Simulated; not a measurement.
**LiPtSe2: a trial structure relaxed**

Where does this trial cell of LiPtSe2 go when cell and atoms are let free?

Computed with an electronic-structure code (DFT PBE, scalar-relativistic, plane waves, PAW, unless a step's input says otherwise).

## 1. The starting structure

The structure is hexagonal, space group P6_3/mmc (No. 194). Conventional cell: a = 3.724 Å, b = 3.724 Å, c = 9.462 Å, α = 90.00°, β = 90.00°, γ = 120.00°. Li (site symmetry -6m2) has 2 Pt at 2.37 Å and 6 Se at 2.42 Å in its first shell of neighbours. Around Pt (site symmetry -3m) lie 2 Li at 2.37 Å and 6 Se at 2.49 Å. Se (site symmetry 3m) has 1 Se at 2.20 Å and 3 Li at 2.42 Å and 3 Pt at 2.49 Å in its first shell of neighbours.

Coordinates:

```
Li Pt Se
1.0
     3.72400    0.00000    0.00000
    -1.86200    3.22508    0.00000
     0.00000    0.00000    9.46200
Li Pt Se
2 2 4
Direct
  0.00000 0.00000 0.25000
  0.00000 0.00000 0.75000
  0.00000 0.00000 0.00000
  0.00000 0.00000 0.50000
  0.33333 0.66667 0.13375
  0.66667 0.33333 0.86625
  0.66667 0.33333 0.63375
  0.33333 0.66667 0.36625
```

A structure generator made this guess: Li between sheets of the PtSe2 type, stage 1 (P6_3/mmc, No. 194). Lengths come from tabulated atomic sizes and are only a guess.

## 2. A first look at the guess

Contents of input.yaml:

```yaml
crystal:
  lattice:
    - [3.72400067, 0.0, 0.0]
    - [-1.86200034, 3.22507919, 0.0]
    - [0.0, 0.0, 9.4619998]
  atoms:
    - { symbol: Li, position: [0.0, 0.0, 0.25] }
    - { symbol: Li, position: [0.0, 0.0, 0.75] }
    - { symbol: Pt, position: [0.0, 0.0, 0.0] }
    - { symbol: Pt, position: [0.0, 0.0, 0.5] }
    - { symbol: Se, position: [0.33333333, 0.66666667, 0.13374551] }
    - { symbol: Se, position: [0.66666667, 0.33333333, 0.86625449] }
    - { symbol: Se, position: [0.66666667, 0.33333333, 0.63374551] }
    - { symbol: Se, position: [0.33333333, 0.66666667, 0.36625449] }
basis:
  ecutwfc: 420
kpoints:
  mp_grid: { grid: [6, 6, 2] }
hamiltonian:
  xc: pbe
scf:
  occupations: { method: gaussian, width: 0.1 }
  lower_state_search: "off"
output:
  forces: true
  stress: true
  eigenvalues: true
```

Launch:

```console
$ dft run input.yaml --threads 1 --pin off --max-ram 2560MiB --backend cpu --events-out ev --progress --plain --runs-dir out
```

The log of the run, cut to the lines that bear on the results:

```text
Warning: RAYON_NUM_THREADS=1 ignored (pool sized by the plan → 1); use --threads N
[...]
Pseudopotentials: kind: paw
Pseudopotential: Li, paw, valence charge 3, recommended cutoff 420 eV (normal), Li.paw
Pseudopotential: Pt, paw, valence charge 18, recommended cutoff 420 eV (normal), Pt.paw
Pseudopotential: Se, paw, valence charge 16, recommended cutoff 420 eV (normal), Se.paw
Functional definition: PBE
[...]
Crystal: 8 atoms, lattice volume = 113.640 Å³
Basis set: ecut = 420 eV, 2215 PW (Γ), exchange–correlation on 50×50×128 points (8 copies of the dense FFT grid, shifted against one another)
Bands: 64, of which v1, the nominal top of the filled ones, is band 53 counted from 1 (52 counted from 0)
[...]
Entropy (-TS):   -0.030292 eV (-3.786 meV/atom)
Fermi energy:    16.918703 eV
[...]
--- Forces (eV/Å), atoms counted from 1 ---
  atom   1  Li     0.00000000     0.00000000     0.00000000
  atom   2  Li    -0.00000000    -0.00000000     0.00000000
  atom   3  Pt    -0.00000000    -0.00000000     0.00000000
  atom   4  Pt     0.00000000    -0.00000000     0.00000000
  atom   5  Se    -0.00000000    -0.00000000    -3.64272653
  atom   6  Se     0.00000000     0.00000000     3.64272653
  atom   7  Se     0.00000000     0.00000000    -3.64272653
  atom   8  Se    -0.00000000    -0.00000000     3.64272653
[...]
--- Stress (GPa, compression-positive) ---
       37.059262       0.000000       0.000000
        0.000000      37.059262       0.000000
        0.000000       0.000000      69.327723
  P = ⅓ Tr σ = 47.8154 GPa (478.154 kbar)
--- Band table (eV; the first three rows and the last of 14) ---
[...]
```

It took 11 s on 1 thread of Arm Neoverse N1, shared host; peak memory 0.41 GiB.

The probe gives pressure 47.8 GPa, largest force 3.64 eV/Å, gap on this mesh none (metal). A cheap, loose relaxation comes first.

## 3. Spin check on a coarse mesh

Edit input.yaml of step 2 so:

```diff
@@ -8,4 +8,4 @@
     - { symbol: Li, position: [0.0, 0.0, 0.75] }
-    - { symbol: Pt, position: [0.0, 0.0, 0.0] }
-    - { symbol: Pt, position: [0.0, 0.0, 0.5] }
+    - { symbol: Pt, position: [0.0, 0.0, 0.0], spin: 1.0 }
+    - { symbol: Pt, position: [0.0, 0.0, 0.5], spin: 1.0 }
     - { symbol: Se, position: [0.33333333, 0.66666667, 0.13374551] }
@@ -27 +27,4 @@
   eigenvalues: true
+  populations: true
+magnetization:
+  spin_polarized: true
```

Launch:

```console
$ dft run input.yaml --threads 1 --pin off --max-ram 2560MiB --backend cpu --events-out ev --progress --plain --runs-dir out
```

The log of the run, cut to the lines that bear on the results:

```text
[...]
SCF converged after 15 iterations
Magnetization: -0.0000 μB (53.0000 up, 53.0000 down)
Absolute magnetization: 0.0000 μB (∫|ρ↑−ρ↓|, with the PAW one-centre terms)
Spin contamination: 0.0000 ħ² per cell (⟨S²⟩ above its minimum at these occupations)
[...]
Free energy (F): -47329.545281 eV
[...]
E sigma→0 (E₀):  -47329.530136 eV
Entropy (-TS):   -0.030291 eV (-3.786 meV/atom)
Fermi energy:    16.918691 eV
[...]
  P = ⅓ Tr σ = 47.8158 GPa (478.158 kbar)
--- Band table (eV; the first three rows and the last of 28) ---
[...]
--- Löwdin populations: 8 sites ---
  site symbol       q [e]    m [muB]
     0     Li      2.3612     0.0000
     1     Li      2.3612     0.0000
     2     Pt     17.8486    -0.0000
     3     Pt     17.8486    -0.0000
     4     Se     16.1957    -0.0000
     5     Se     16.1957    -0.0000
     6     Se     16.1957    -0.0000
     7     Se     16.1957    -0.0000
  spilling = 0.007523 (of n_electrons = 106.000000)
```

It took 41 s on 1 thread of Arm Neoverse N1, shared host; peak memory 0.48 GiB.

Site by site:

```tsv
atom	Löwdin electrons
Li1	2.36
Li2	2.36
Pt3	17.85
Pt4	17.85
Se5	16.20
Se6	16.20
Se7	16.20
Se8	16.20
```

The Löwdin counts miss 0.80 of the 106 electrons, which the atomic orbitals do not span, so they are no charges.

The same cell is solved with trial moments on Pt. The largest site moment that stays is 0.00 μB and the cell's total 0.00 μB. The workflow keeps spin only above 0.25 μB on a site, so the next run goes without spin.

[end of part 1 of 3]
